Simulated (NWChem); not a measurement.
# AlSiH3F2 (SMILES [F][Al]([F])[SiH3]): levels of theory compared

Aim: a comparison of 3 runs (HF/STO-3G, HF/3-21G, B3LYP/6-31G*) of AlSiH3F2. 

Program for the calculation: NWChem 7.3.0.

## (1) Starting point

AlSiH3F2 has 7 atoms, charge 0, and is taken as a singlet. As SMILES, `[F][Al]([F])[SiH3]`. The coordinates come from a PBE0-D4/def2-TZVP relaxation.

Bond lengths: F1–Al2 1.643 Å, Al2–F3 1.644 Å, Al2–Si4 2.431 Å, Si4–H5 1.488 Å, Si4–H6 1.486 Å, Si4–H7 1.488 Å. Angles: F1–Al2–F3 117.0°, F1–Al2–Si4 122.2°, F3–Al2–Si4 120.8°, Al2–Si4–H5 109.6°, Al2–Si4–H6 111.0°, Al2–Si4–H7 109.7°, H5–Si4–H6 109.1°, H5–Si4–H7 108.4°, H6–Si4–H7 109.1°.

## (2) Energy and gradient at HF/STO-3G (run 1)

Contents of nw.nw:

```
start nw
title "AlF2H3Si"
memory 2200 mb
geometry noautosym nocenter noautoz
   F      1.132200    -0.635500     2.299300
   Al     0.637500    -0.942400     0.762600
   F      0.934400    -2.446300     0.169800
   Si    -0.483600     0.731300    -0.597700
   H      0.313100     0.992200    -1.826700
   H     -0.649000     2.003300     0.152200
   H     -1.823500     0.229400    -1.005000
end
basis spherical bse
   * library STO-3G
end
scf
   thresh 1e-08
   maxiter 80
end
task scf gradient
```

Run with:

```
nwchem nw.nw > nw.out
```

Log:

```text
[...]
  functions       =    31
[...]
  wavefunction    = RHF
[...]
         Total SCF energy =   -722.523814317613
      One-electron energy =  -1406.049017024726
      Two-electron energy =    487.295708481841
 Nuclear repulsion energy =    196.229494225272
        Time for solution =      0.7s
[...]
                         RHF ENERGY GRADIENTS
    atom               coordinates                        gradient
                 x          y          z           x          y          z
   1 F       2.139548  -1.200921   4.345047    0.006771   0.008532   0.024891
   2 Al      1.204700  -1.780878   1.441105    0.011537  -0.016838   0.014449
   3 F       1.765760  -4.622837   0.320875    0.003062  -0.023599  -0.013402
   4 Si     -0.913871   1.381957  -1.129489   -0.012279   0.019828  -0.013402
   5 H       0.591673   1.874986  -3.451962    0.020306   0.002042  -0.025442
   6 H      -1.226432   3.785688   0.287616   -0.001390   0.025259   0.019769
   7 H      -3.445915   0.433503  -1.899175   -0.028007  -0.015224  -0.006862
[...]
```

It took 1.5 s on 1 thread of AMD EPYC 9R45 (Zen 5), shared host; peak memory 0.099 GiB.

## (3) Energy and gradient at HF/3-21G (run 2)

Contents of job.nw:

```
START job
TITLE "AlF2H3Si hf"
memory 2200 mb

GEOMETRY units angstrom noautosym nocenter noautoz
   F      1.132200    -0.635500     2.299300
   Al     0.637500    -0.942400     0.762600
   F      0.934400    -2.446300     0.169800
   Si    -0.483600     0.731300    -0.597700
   H      0.313100     0.992200    -1.826700
   H     -0.649000     2.003300     0.152200
   H     -1.823500     0.229400    -1.005000
END

BASIS spherical bse
   * library 3-21G
END

SCF
   nopen 0
   rhf
   thresh 1e-08
   maxiter 80
END

TASK scf gradient
```

Run with:

```
nwchem job.nw > job.out
```

Log:

```text
[...]
  functions       =    50
[...]
  wavefunction    = RHF
[...]
         Total SCF energy =   -727.683551040332
      One-electron energy =  -1405.977234107636
      Two-electron energy =    482.064188842033
 Nuclear repulsion energy =    196.229494225272
        Time for solution =      0.8s
[...]
                         RHF ENERGY GRADIENTS
    atom               coordinates                        gradient
                 x          y          z           x          y          z
   1 F       2.139548  -1.200921   4.345047   -0.003189   0.005235  -0.003455
   2 Al      1.204700  -1.780878   1.441105    0.006204  -0.009472   0.007364
   3 F       1.765760  -4.622837   0.320875   -0.003292   0.004458  -0.004416
   4 Si     -0.913871   1.381957  -1.129489    0.000556  -0.000559   0.000938
   5 H       0.591673   1.874986  -3.451962   -0.000288  -0.000116   0.000064
   6 H      -1.226432   3.785688   0.287616   -0.000256   0.000379  -0.000337
   7 H      -3.445915   0.433503  -1.899175    0.000265   0.000076  -0.000158
[...]
```

Wall time 1.6 s (1 thread of AMD EPYC 9R45 (Zen 5), shared host); peak memory 0.099 GiB.

## (4) Energy and forces at B3LYP/6-31G(d) (Cartesian functions) (run 3)

Contents of alf2h3si.nw:

```
start alf2h3si
memory 2200 mb
geometry noautosym nocenter noautoz
   F        1.132200      -0.635500       2.299300
   Al       0.637500      -0.942400       0.762600
   F        0.934400      -2.446300       0.169800
   Si      -0.483600       0.731300      -0.597700
   H        0.313100       0.992200      -1.826700
   H       -0.649000       2.003300       0.152200
   H       -1.823500       0.229400      -1.005000
end
basis
   F library 6-31G*
   Al library 6-31G*
   Si library 6-31G*
   H library 6-31G*
end
dft
   xc b3lyp
   grid xfine
   convergence energy 1e-08
   iterations 100
   mulliken
   noprint "final vectors analysis"
end
task dft gradient
```

Run with:

```
nwchem alf2h3si.nw > alf2h3si.out
```

Log:

```text
[...]
          Wavefunction type:  closed shell.
          No. of atoms     :     7
          No. of electrons :    48
[...]
          Charge           :     0
          Spin multiplicity:     1
[...]
          AO basis - number of functions:    74
[...]
              XC Information
              --------------
                         B3LYP Method XC Potential
                     Hartree-Fock (Exact) Exchange  0.200
                        Slater Exchange Functional  0.800 local
                    Becke 1988 Exchange Functional  0.720 non-local
              Lee-Yang-Parr Correlation Functional  0.810
                  VWN I RPA Correlation Functional  0.190 local
[...]
 d= 0,ls=0.0,diis     1   -733.4431264764 -9.30D+02  2.82D-02  1.03D+00     1.4
[...]
 d= 0,ls=0.0,diis     8   -733.5604208063  1.09D-09  1.58D-06  4.13D-08     8.7
         Total DFT energy =     -733.560420806283
      One electron energy =    -1410.905952773510
           Coulomb energy =      542.905066048291
    Exchange-Corr. energy =      -61.789028306336
 Nuclear repulsion energy =      196.229494225272
[...]
      Total Density - Mulliken Population Analysis
     ---------------------------------------------
    Atom       Charge   Shell Charges
 -----------   ------   -------------------------------------------------------
    1 F    9     9.42   1.99  0.94  3.31  0.96  2.15  0.06
    2 Al  13    12.06   2.00  1.99  5.97  0.86  0.89  0.04  0.18  0.12
    3 F    9     9.42   1.99  0.94  3.31  0.96  2.15  0.06
    4 Si  14    13.96   2.00  1.99  5.96  1.04  2.00  0.33  0.55  0.09
    5 H    1     1.04   0.51  0.54
    6 H    1     1.04   0.51  0.54
    7 H    1     1.04   0.51  0.54
[...]
  wavefunction    = closed shell
[...]
```

Run time: 13 s. Hardware: 1 thread of AMD EPYC 9R45 (Zen 5), shared host; peak memory 0.14 GiB.

## (5) All runs side by side

```
run                               level  Cartesian functions  iteration cap  energy (Eh)  dipole moment (D)  HOMO energy (eV)  LUMO energy (eV)  wall time
  1                           HF/STO-3G                   no             80  -722.523814               0.34             -7.54              9.07      1.5 s
  2                            HF/3-21G                   no             80  -727.683551               1.79            -11.37              1.48      1.6 s
  3  B3LYP/6-31G* (Cartesian functions)                  yes            100  -733.560421               1.63                 –                 –       13 s
```

## (6) What came out

| quantity | value |
| --- | --- |
| run 3: total energy | -733.56042 Eh |
| run 3: dipole moment | 1.63 D |
| run 3: largest force on an atom | 0.376 eV/Å |

In words: The dipole moment (its size) runs from 0.34 D (HF/STO-3G) to 1.79 D (HF/3-21G). In run 1 the basis is minimal, so the values are rough. All runs together took 16 s, the longest 13 s.
